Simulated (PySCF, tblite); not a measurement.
# CH4AlCl: Lewis adducts

Aim: compute the Lewis adducts of CH4AlCl (`[CH3][AlH][Cl]`).

Computed with tblite 0.8.0 and PySCF 2.14.0 and routines of our own; the level stands in each step. Atoms count from 0.

## 1. The starting structure

7 atoms, charge 0, multiplicity 1; geometry from: start built from the parent or by distance geometry.

## 2. Geometry optimisation with GFN2-xTB

What the job is given:

```
{"job": {"kind": "relax", "xc": "GFN2-xTB", "basis": "xTB"}, "charge": 0, "multiplicity": 1}
C     -0.929500    -0.096300    -0.065400
Al     0.959600     0.298100     0.347200
Cl     2.469400    -1.358400     0.144900
H     -1.404700     0.731300    -0.665300
H     -1.548200    -0.295200     0.874100
H     -1.041200    -1.029900    -0.675700
H      1.501300     1.760300    -0.013800
```

Command:

```bash
OMP_NUM_THREADS=1 python redox_run.py task.json out
```

This one command runs all jobs of the session in turn.

The log of the run:

```text
step      E/eV     max force
  0    -267.64497    2.606
  1    -267.85637    2.067
  2    -268.07606    1.842
  3    -268.14287    0.910
  4    -268.17904    0.688
  5    -268.21157    0.518
  6    -268.21818    0.403
  7    -268.22458    0.155
  8    -268.22696    0.159
  9    -268.23053    0.174
 10    -268.23266    0.166
 11    -268.23544    0.169
 12    -268.23892    0.238
 13    -268.24329    0.247
 14    -268.24685    0.160
 15    -268.24835    0.070
 16    -268.24861    0.054
 17    -268.24880    0.046
 18    -268.24909    0.048
 19    -268.24934    0.045
 20    -268.24950    0.037
 21    -268.24960    0.031
 22    -268.24969    0.033
 23    -268.24978    0.027
 24    -268.24985    0.028
 25    -268.24990    0.021
 26    -268.24992    0.018
 27    -268.24994    0.019
 28    -268.24997    0.023
 29    -268.25000    0.026
 30    -268.25004    0.018
 31    -268.25005    0.012
 32    -268.25006    0.011
 33    -268.25008    0.017
 34    -268.25010    0.021
 35    -268.25012    0.021
 36    -268.25015    0.017
 37    -268.25018    0.019
 38    -268.25023    0.025
 39    -268.25031    0.044
 40    -268.25050    0.074
 41    -268.25087    0.125
 42    -268.25137    0.150
 43    -268.25222    0.104
 44    -268.25273    0.021
 45    -268.25275    0.079
 46    -268.25301    0.026
 47    -268.25311    0.022
 48    -268.25326    0.032
 49    -268.25332    0.011
 50    -268.25334    0.011
 51    -268.25337    0.011
 52    -268.25339    0.012
 53    -268.25343    0.015
 54    -268.25350    0.016
 55    -268.25359    0.029
 56    -268.25362    0.020
 57    -268.25373    0.046
 58    -268.25381    0.038
 59    -268.25378    0.059
 60    -268.25397    0.015
 61    -268.25399    0.008
```

Along the way: (not every step is listed)

```
step  energy from step 0 (eV)  largest force (eV/Å)
   0                   0.0000                2.6061
   1                  -0.2114                2.0671
   2                  -0.4311                1.8418
   3                  -0.4979                0.9103
   4                  -0.5341                0.6885
   5                  -0.5666                0.5176
   6                  -0.5732                0.4034
   7                  -0.5796                0.1551
   8                  -0.5820                0.1589
  12                  -0.5940                0.2384
  16                  -0.6036                0.0539
  20                  -0.6045                0.0371
  24                  -0.6049                0.0279
  28                  -0.6050                0.0228
  32                  -0.6051                0.0107
  36                  -0.6052                0.0171
  40                  -0.6055                0.0740
  44                  -0.6078                0.0215
  48                  -0.6083                0.0321
  52                  -0.6084                0.0120
  56                  -0.6087                0.0201
  57                  -0.6088                0.0463
  58                  -0.6088                0.0385
  59                  -0.6088                0.0589
  60                  -0.6090                0.0154
  61                  -0.6090                0.0075
```

Close pairs (by a distance rule), those that changed most:

```
   bond  before (Å)  after (Å)  change (Å)
Al1–Cl2       2.250      2.026      -0.224
 Al1–H6       1.601      1.540      -0.061
  C0–H4       1.142      1.096      -0.046
  C0–H3       1.127      1.093      -0.035
  C0–H5       1.121      1.096      -0.025
 C0–Al1       1.973      1.986      +0.013
```

The end geometry stands in the next job.

## 3. Harmonic vibrations with GFN2-xTB

What the job is given:

```
{"job": {"kind": "ir", "xc": "GFN2-xTB", "basis": "xTB"}, "charge": 0, "multiplicity": 1}
C     -0.940036    -0.113314    -0.099825
Al     1.008552     0.233013     0.066070
Cl     2.390794    -1.170375     0.540294
H     -1.506492     0.788817    -0.342914
H     -1.364057    -0.518694     0.826108
H     -1.163275    -0.852879    -0.877660
H      1.581181     1.643240    -0.166227
```

The log of the run:

```text
mode    cm-1     km/mol
  1      63.3      0.05
  2     122.3      1.45
  3     386.4     10.67
  4     471.5     38.09
  5     529.3     38.62
  6     605.2     91.70
  7     644.2     52.40
  8     702.9    519.89
  9    1294.1      6.70
 10    1440.1      3.43
 11    1446.6      2.41
 12    1810.6    281.88
 13    2914.6     10.06
 14    2927.0     16.72
 15    2961.9     21.00
ZPE 109.578  H(298)-E 126.591  G(298)-E 34.691 kJ/mol  S 308.23 J/(mol K)
```

Hardware: 1 thread of Intel Xeon at 2.70GHz, shared host.

Which atoms move in the most intense modes:

| cm⁻¹ | km/mol | atoms |
| --- | --- | --- |
| 472 | 38.1 | H3 35 %, C0 20 %, H6 20 %, Cl2 12 % |
| 529 | 38.6 | Cl2 30 %, Al1 28 %, H6 22 %, C0 11 % |
| 605 | 91.7 | H5 25 %, H4 24 %, H6 21 %, C0 16 % |
| 644 | 52.4 | C0 31 %, H6 24 %, Al1 20 % |
| 703 | 519.9 | Al1 36 %, H6 31 %, H3 14 %, C0 14 % |
| 1811 | 281.9 | H6 96 % |
| 2927 | 16.7 | H4 52 %, H5 42 % |
| 2962 | 21.0 | H3 93 % |

## 4. Optimising the geometry at PBE0-D3(BJ)/def2-SVP

Settings changed since step 3:

```diff
@@ -1,2 +1,2 @@
-{"job": {"kind": "ir", "xc": "GFN2-xTB", "basis": "xTB"}, "charge": 0, "multiplicity": 1}
+{"job": {"xc": "PBE0", "basis": "def2-SVP", "d3": "d3bj", "grid": 1, "kind": "geom"}, "charge": 0, "multiplicity": 1}
 C     -0.940036    -0.113314    -0.099825
```

The log of the run:

```text
step   0  E = -742.64118021  max force = 0.037007
step   1  E = -742.64526100  max force = 0.004460
step   2  E = -742.64513461  max force = 0.005859
step   3  E = -742.64551120  max force = 0.003836
step   4  E = -742.64561621  max force = 0.001661
step   5  E = -742.64566807  max force = 0.000363
step   6  E = -742.64566687  max force = 0.000290
optimisation converged
```

Run time: 12 s. Hardware: 1 thread of Intel Xeon at 2.70GHz, shared host.

Along the way: (the energy doesn't fall at every step)

| step | energy from step 0 (eV) | largest force component (eV/Å) |
| --- | --- | --- |
| 0 | 0.0000 | 1.9030 |
| 1 | -0.1110 | 0.2293 |
| 2 | -0.1076 | 0.3013 |
| 3 | -0.1179 | 0.1973 |
| 4 | -0.1207 | 0.0854 |
| 5 | -0.1221 | 0.0187 |
| 6 | -0.1221 | 0.0149 |

Close pairs (by a distance rule), those that changed most:

| bond | before (Å) | after (Å) | change (Å) |
| --- | --- | --- | --- |
| Al1–Cl2 | 2.026 | 2.113 | +0.087 |
| C0–Al1 | 1.986 | 1.942 | -0.045 |
| Al1–H6 | 1.540 | 1.581 | +0.042 |
| C0–H3 | 1.093 | 1.101 | +0.008 |
| C0–H4 | 1.096 | 1.103 | +0.007 |
| C0–H5 | 1.096 | 1.103 | +0.007 |

Final coordinates:

```csv
atom,x (Å),y (Å),z (Å)
C0,-0.8693,-0.2159,-0.2865
Al1,0.8869,0.4182,0.2458
Cl2,2.2742,-1.0123,0.9476
H3,-1.5246,0.5894,-0.6521
H4,-1.3740,-0.7087,0.5619
H5,-0.7835,-0.9766,-1.0808
H6,1.3948,1.9156,0.2139
```

```
                         at the end point                 value
  point group (found at 0.08 Å tolerance)                    Cs
rotational constants (GHz, main isotopes)  19.430, 3.462, 2.993
                        dipole moment (D)                  1.85
```

## 5. Geometry optimisation with GFN2-xTB

This step treats C₂H₆O, `COC`.

What the job is given:

```
{"job": {"kind": "relax", "xc": "GFN2-xTB", "basis": "xTB"}, "charge": 0, "multiplicity": 1}
O      0.089300    -0.192800    -0.814700
C      1.105200    -0.199700     0.085000
C     -1.078200     0.181400    -0.123000
H      2.090200    -0.480800    -0.352200
H      1.198000     0.834900     0.499000
H      0.855800    -0.918900     0.922100
H     -1.333000    -0.530800     0.681600
H     -1.898200     0.138300    -0.872400
H     -1.002100     1.180300     0.351400
```

The log of the run:

```text
step      E/eV     max force
  0    -309.71701    2.130
  1    -309.80005    0.517
  2    -309.81837    0.433
  3    -309.84221    0.448
  4    -309.85748    0.458
  5    -309.87062    0.275
  6    -309.87541    0.179
  7    -309.87903    0.172
  8    -309.88254    0.221
  9    -309.88686    0.237
 10    -309.89040    0.165
 11    -309.89274    0.124
 12    -309.89439    0.133
 13    -309.89598    0.127
 14    -309.89702    0.078
 15    -309.89734    0.036
 16    -309.89741    0.016
 17    -309.89743    0.016
 18    -309.89744    0.009
```

Hardware: 1 thread of Intel Xeon at 2.70GHz, shared host.

Step by step:

```
step  energy from step 0 (eV)  largest force (eV/Å)
   0                   0.0000                2.1305
   1                  -0.0830                0.5167
   2                  -0.1014                0.4328
   3                  -0.1252                0.4478
   4                  -0.1405                0.4583
   5                  -0.1536                0.2746
   6                  -0.1584                0.1791
   7                  -0.1620                0.1724
   8                  -0.1655                0.2209
   9                  -0.1698                0.2375
  10                  -0.1734                0.1652
  11                  -0.1757                0.1240
  12                  -0.1774                0.1334
  13                  -0.1790                0.1270
  14                  -0.1800                0.0780
  15                  -0.1803                0.0357
  16                  -0.1804                0.0159
  17                  -0.1804                0.0162
  18                  -0.1804                0.0086
```

Close pairs (by a distance rule), those that changed most:

| bond | before (Å) | after (Å) | change (Å) |
| --- | --- | --- | --- |
| O0–C1 | 1.357 | 1.404 | +0.047 |
| C1–H5 | 1.131 | 1.098 | -0.034 |
| C1–H3 | 1.114 | 1.088 | -0.026 |
| C2–H7 | 1.112 | 1.088 | -0.024 |
| C1–H4 | 1.118 | 1.098 | -0.020 |
| C2–H8 | 1.108 | 1.098 | -0.011 |
| C2–H6 | 1.104 | 1.098 | -0.007 |
| O0–C2 | 1.408 | 1.404 | -0.004 |

The final coordinates are the input of the step that follows.

## 6. Vibrational analysis with GFN2-xTB

What the job is given:

```
{"job": {"kind": "ir", "xc": "GFN2-xTB", "basis": "xTB"}, "charge": 0, "multiplicity": 1}
O      0.068176    -0.184609    -0.753435
C      1.153124    -0.191823     0.137147
C     -1.140352     0.175222    -0.137004
H      2.027479    -0.491169    -0.436924
H      1.321659     0.803670     0.568131
H      0.992264    -0.904872     0.956100
H     -1.406854    -0.531354     0.659788
H     -1.904926     0.153571    -0.910716
H     -1.083446     1.183350     0.293792
```

The log of the run:

```text
mode    cm-1     km/mol
  1     211.1      0.00
  2     248.6      7.86
  3     413.5      3.36
  4     958.5     39.16
  5    1078.5     10.34
  6    1122.6      0.00
  7    1130.3     70.10
  8    1152.6     10.58
  9    1227.0     11.09
 10    1406.2      1.96
 11    1410.6      0.34
 12    1468.3      0.00
 13    1473.1     10.48
 14    1488.2      6.74
 15    1495.3      0.66
 16    2887.6    127.80
 17    2888.7      2.31
 18    2909.5     25.02
 19    2915.8     82.68
 20    3031.6     10.38
 21    3031.8     30.43
ZPE 203.062  H(298)-E 216.955  G(298)-E 138.065 kJ/mol  S 264.60 J/(mol K)
```

The strongest bands and the atoms that carry them (share of the mass-weighted mode):

```
cm⁻¹  km/mol                               atoms
 958    39.2  C1 28 %, C2 28 %, O0 20 %, H3 12 %
1130    70.1           O0 53 %, C2 19 %, C1 19 %
1153    10.6  H6 17 %, H8 17 %, H4 17 %, H5 17 %
1227    11.1  O0 22 %, H7 15 %, H3 15 %, C2 13 %
2888   127.8  H6 29 %, H8 29 %, H4 17 %, H5 16 %
2910    25.0  H8 25 %, H6 25 %, H5 23 %, H4 22 %
2916    82.7  H5 26 %, H4 25 %, H8 23 %, H6 23 %
3032    30.4                    H3 61 %, H7 33 %
```

## 7. Relaxing the molecule at PBE0-D3(BJ)/def2-SVP

This step treats C₂H₆O, `COC`.

Settings changed since step 6:

```diff
@@ -1,2 +1,2 @@
-{"job": {"kind": "ir", "xc": "GFN2-xTB", "basis": "xTB"}, "charge": 0, "multiplicity": 1}
+{"job": {"xc": "PBE0", "basis": "def2-SVP", "d3": "d3bj", "grid": 1, "kind": "geom"}, "charge": 0, "multiplicity": 1}
 O      0.068176    -0.184609    -0.753435
```

The log of the run:

```text
step   0  E = -154.72828573  max force = 0.016315
step   1  E = -154.72909551  max force = 0.003255
step   2  E = -154.72912577  max force = 0.000198
step   3  E = -154.72913050  max force = 0.000315
optimisation converged
```

It took 7.5 s on 1 thread of Intel Xeon at 2.70GHz, shared host.

Relaxation path:

```
step  energy from step 0 (eV)  largest force component (eV/Å)
   0                   0.0000                          0.8390
   1                  -0.0220                          0.1674
   2                  -0.0229                          0.0102
   3                  -0.0230                          0.0162
```

Close pairs (by a distance rule), those that changed most:

```csv
bond,before (Å),after (Å),change (Å)
O0–C1,1.404,1.391,-0.013
O0–C2,1.404,1.391,-0.013
C2–H6,1.098,1.109,+0.012
C1–H5,1.098,1.109,+0.012
C2–H8,1.098,1.109,+0.012
C1–H4,1.098,1.109,+0.012
C1–H3,1.088,1.099,+0.011
C2–H7,1.088,1.099,+0.011
```

Final coordinates:

```
O     0.0909   -0.1829   -0.7518
C     1.1418   -0.1969    0.1590
C    -1.1241    0.1755   -0.1769
H     2.0540   -0.4917   -0.3787
H     1.3118    0.7991    0.6169
H     0.9720   -0.9202    0.9828
H    -1.4287   -0.5258    0.6270
H    -1.8929    0.1576   -0.9621
H    -1.0948    1.1943    0.2612
```

```
                         at the end point                  value
  point group (found at 0.08 Å tolerance)                    C2v
rotational constants (GHz, main isotopes)  39.937, 10.131, 9.012
                        dipole moment (D)                   1.25
```

## 8. Geometry optimisation with GFN2-xTB

This step treats C₃H₉N, `CN(C)C`.

What the job is given:

```
{"job": {"kind": "relax", "xc": "GFN2-xTB", "basis": "xTB"}, "charge": 0, "multiplicity": 1}
N      0.022400     0.002400     0.044000
C      0.188300     1.382500     0.263400
C     -1.256200    -0.559500     0.221500
C      1.087000    -0.807000    -0.290000
H     -0.445300     1.957100    -0.409200
H     -0.172600     1.592000     1.315800
H      1.270100     1.653800     0.164700
H     -1.981500     0.048900    -0.399100
H     -1.367200    -1.629900     0.014200
H     -1.625900    -0.393400     1.276800
H      1.155500    -1.025400    -1.376100
H      1.066200    -1.847300     0.196200
H      2.050300    -0.373400     0.063800
```

The log of the run:

```text
step      E/eV     max force
  0    -378.28571    2.984
  1    -378.48177    0.671
  2    -378.52160    0.421
  3    -378.54167    0.318
  4    -378.55685    0.230
  5    -378.56017    0.157
  6    -378.56321    0.165
  7    -378.56526    0.105
  8    -378.56669    0.098
  9    -378.56746    0.097
 10    -378.56826    0.103
 11    -378.56946    0.118
 12    -378.57129    0.130
 13    -378.57389    0.180
 14    -378.57791    0.241
 15    -378.58467    0.324
 16    -378.59480    0.448
 17    -378.61788    0.647
 18    -378.64105    0.497
 19    -378.66146    0.441
 20    -378.67783    0.395
 21    -378.69303    0.396
 22    -378.73732    0.392
 23    -378.75539    0.279
 24    -378.77222    0.273
 25    -378.78082    0.296
 26    -378.78803    0.213
 27    -378.79410    0.166
 28    -378.79828    0.142
 29    -378.80216    0.156
 30    -378.80537    0.162
 31    -378.80835    0.132
 32    -378.81143    0.130
 33    -378.81563    0.153
 34    -378.82185    0.211
 35    -378.82942    0.282
 36    -378.83693    0.305
 37    -378.84611    0.272
 38    -378.85793    0.291
 39    -378.87232    0.306
 40    -378.88684    0.275
 41    -378.89754    0.252
 42    -378.90323    0.154
 43    -378.90148    0.250
 44    -378.90695    0.082
 45    -378.90756    0.049
 46    -378.90811    0.044
 47    -378.90826    0.040
 48    -378.90852    0.030
 49    -378.90890    0.034
 50    -378.90908    0.035
 51    -378.90926    0.038
 52    -378.90942    0.036
 53    -378.90959    0.028
 54    -378.90972    0.027
 55    -378.90980    0.023
 56    -378.90986    0.019
 57    -378.90991    0.014
 58    -378.90994    0.010
 59    -378.90995    0.008
```

Relaxation path: (not every step is listed)

| step | energy from step 0 (eV) | largest force (eV/Å) |
| --- | --- | --- |
| 0 | 0.0000 | 2.9843 |
| 1 | -0.1961 | 0.6712 |
| 2 | -0.2359 | 0.4207 |
| 3 | -0.2560 | 0.3180 |
| 4 | -0.2711 | 0.2295 |
| 5 | -0.2745 | 0.1569 |
| 6 | -0.2775 | 0.1649 |
| 7 | -0.2796 | 0.1048 |
| 8 | -0.2810 | 0.0980 |
| 12 | -0.2856 | 0.1299 |
| 16 | -0.3091 | 0.4484 |
| 20 | -0.3921 | 0.3954 |
| 24 | -0.4865 | 0.2726 |
| 28 | -0.5126 | 0.1422 |
| 32 | -0.5257 | 0.1295 |
| 36 | -0.5512 | 0.3053 |
| 40 | -0.6011 | 0.2754 |
| 44 | -0.6212 | 0.0819 |
| 48 | -0.6228 | 0.0304 |
| 52 | -0.6237 | 0.0358 |
| 54 | -0.6240 | 0.0267 |
| 55 | -0.6241 | 0.0228 |
| 56 | -0.6241 | 0.0194 |
| 57 | -0.6242 | 0.0142 |
| 58 | -0.6242 | 0.0100 |
| 59 | -0.6242 | 0.0081 |

Close pairs (by a distance rule), those that changed most:

| bond | before (Å) | after (Å) | change (Å) |
| --- | --- | --- | --- |
| N0–C3 | 1.378 | 1.447 | +0.069 |
| C3–H11 | 1.148 | 1.089 | -0.060 |
| C1–H5 | 1.132 | 1.089 | -0.043 |
| C2–H9 | 1.130 | 1.089 | -0.041 |
| N0–C1 | 1.407 | 1.447 | +0.040 |
| N0–C2 | 1.408 | 1.447 | +0.039 |
| C1–H6 | 1.120 | 1.089 | -0.030 |
| C2–H7 | 1.132 | 1.102 | -0.030 |

The end geometry stands in the next job.

## 9. Harmonic vibrations with GFN2-xTB

What the job is given:

```
{"job": {"kind": "ir", "xc": "GFN2-xTB", "basis": "xTB"}, "charge": 0, "multiplicity": 1}
N      0.133559    -0.108427     0.525701
C      0.217638     1.328902     0.381195
C     -1.225913    -0.575934     0.359059
C      1.038401    -0.778696    -0.383103
H     -0.057511     1.672510    -0.629542
H     -0.449673     1.800241     1.100985
H      1.237443     1.649066     0.590462
H     -1.636860    -0.348864    -0.638311
H     -1.253512    -1.654409     0.507768
H     -1.859009    -0.105821     1.110457
H      0.802057    -0.583715    -1.441993
H      0.989304    -1.852551    -0.209620
H      2.055300    -0.441328    -0.187106
```

The log of the run:

```text
mode    cm-1     km/mol
  1     217.9      0.00
  2     236.2      0.25
  3     237.7      0.26
  4     372.2     11.41
  5     422.6      0.65
  6     423.9      0.65
  7     872.0     20.79
  8    1025.1      0.00
  9    1060.1      8.65
 10    1060.6      8.14
 11    1080.4      9.04
 12    1080.6      9.15
 13    1190.3     15.65
 14    1276.1      4.99
 15    1277.3      5.18
 16    1412.8      2.85
 17    1412.9      2.86
 18    1429.2      0.01
 19    1486.5      2.32
 20    1486.9      4.09
 21    1487.1      3.85
 22    1495.7      1.67
 23    1495.8      1.62
 24    1505.1     10.60
 25    2832.0     25.89
 26    2832.6     26.29
 27    2847.6    245.80
 28    3008.4      2.01
 29    3013.8      6.27
 30    3015.1     14.44
 31    3017.0     26.87
 32    3018.6     82.09
 33    3020.3    107.11
ZPE 308.940  H(298)-E 326.087  G(298)-E 239.444 kJ/mol  S 290.60 J/(mol K)
```

Hardware: 1 thread of Intel Xeon at 2.70GHz, shared host.

The strongest bands and the atoms that carry them (share of the mass-weighted mode):

```csv
cm⁻¹,km/mol,atoms
872,20.8,"C2 23 %, C3 23 %, C1 23 %, N0 11 %"
1190,15.7,"N0 22 %, H4 10 %"
2832,25.9,"H4 61 %, H7 28 %"
2833,26.3,"H10 56 %, H7 33 %"
2848,245.8,"H10 33 %, H7 32 %, H4 28 %"
3017,26.9,"H11 36 %, H12 20 %, H5 13 %, H8 13 %"
3019,82.1,"H5 29 %, H11 18 %, H8 17 %, H12 14 %"
3020,107.1,"H5 40 %, H11 28 %, H8 18 %"
```

## 10. Relaxing the molecule at PBE0-D3(BJ)/def2-SVP

This step treats C3H9N, `CN(C)C`.

Settings changed since step 9:

```diff
@@ -1,2 +1,2 @@
-{"job": {"kind": "ir", "xc": "GFN2-xTB", "basis": "xTB"}, "charge": 0, "multiplicity": 1}
+{"job": {"xc": "PBE0", "basis": "def2-SVP", "d3": "d3bj", "grid": 1, "kind": "geom"}, "charge": 0, "multiplicity": 1}
 N      0.133559    -0.108427     0.525701
```

The log of the run:

```text
step   0  E = -174.13576678  max force = 0.014465
step   1  E = -174.13703822  max force = 0.002487
step   2  E = -174.13706663  max force = 0.000181
step   3  E = -174.13706228  max force = 0.000185
step   4  E = -174.13705426  max force = 0.000127
step   5  E = -174.13705903  max force = 0.000077
step   6  E = -174.13706086  max force = 0.000059
optimisation converged
```

It took 30 s on 1 thread of Intel Xeon at 2.70GHz, shared host.

The steps of the relaxation:

```
step  energy from step 0 (eV)  largest force component (eV/Å)
   0                   0.0000                          0.7438
   1                  -0.0346                          0.1279
   2                  -0.0354                          0.0093
   3                  -0.0353                          0.0095
   4                  -0.0350                          0.0065
   5                  -0.0352                          0.0040
   6                  -0.0352                          0.0030
```

Close pairs (by a distance rule), those that changed most:

| bond | before (Å) | after (Å) | change (Å) |
| --- | --- | --- | --- |
| C3–H10 | 1.102 | 1.116 | +0.013 |
| C2–H7 | 1.102 | 1.116 | +0.013 |
| C1–H4 | 1.102 | 1.116 | +0.013 |
| C1–H5 | 1.089 | 1.101 | +0.012 |
| C3–H11 | 1.089 | 1.101 | +0.012 |
| C2–H8 | 1.089 | 1.101 | +0.012 |
| C1–H6 | 1.089 | 1.101 | +0.012 |
| C3–H12 | 1.089 | 1.101 | +0.012 |

The end geometry:

```csv
atom,x (Å),y (Å),z (Å)
N0,0.1279,-0.0986,0.4928
C1,0.2157,1.3324,0.3794
C2,-1.2220,-0.5802,0.3715
C3,1.0379,-0.7787,-0.3894
H4,-0.0846,1.7168,-0.6239
H5,-0.4337,1.8134,1.1275
H6,1.2482,1.6659,0.5680
H7,-1.6723,-0.3899,-0.6313
H8,-1.2552,-1.6664,0.5497
H9,-1.8667,-0.0973,1.1223
H10,0.8192,-0.6073,-1.4698
H11,1.0004,-1.8647,-0.2107
H12,2.0702,-0.4438,-0.2021
```

| at the end point | value |
| --- | --- |
| point group (found at 0.08 Å tolerance) | C3v |
| rotational constants (GHz, main isotopes) | 8.772, 8.769, 4.947 |
| dipole moment (D) | 0.44 |

(Continued in part 2 of 4.)
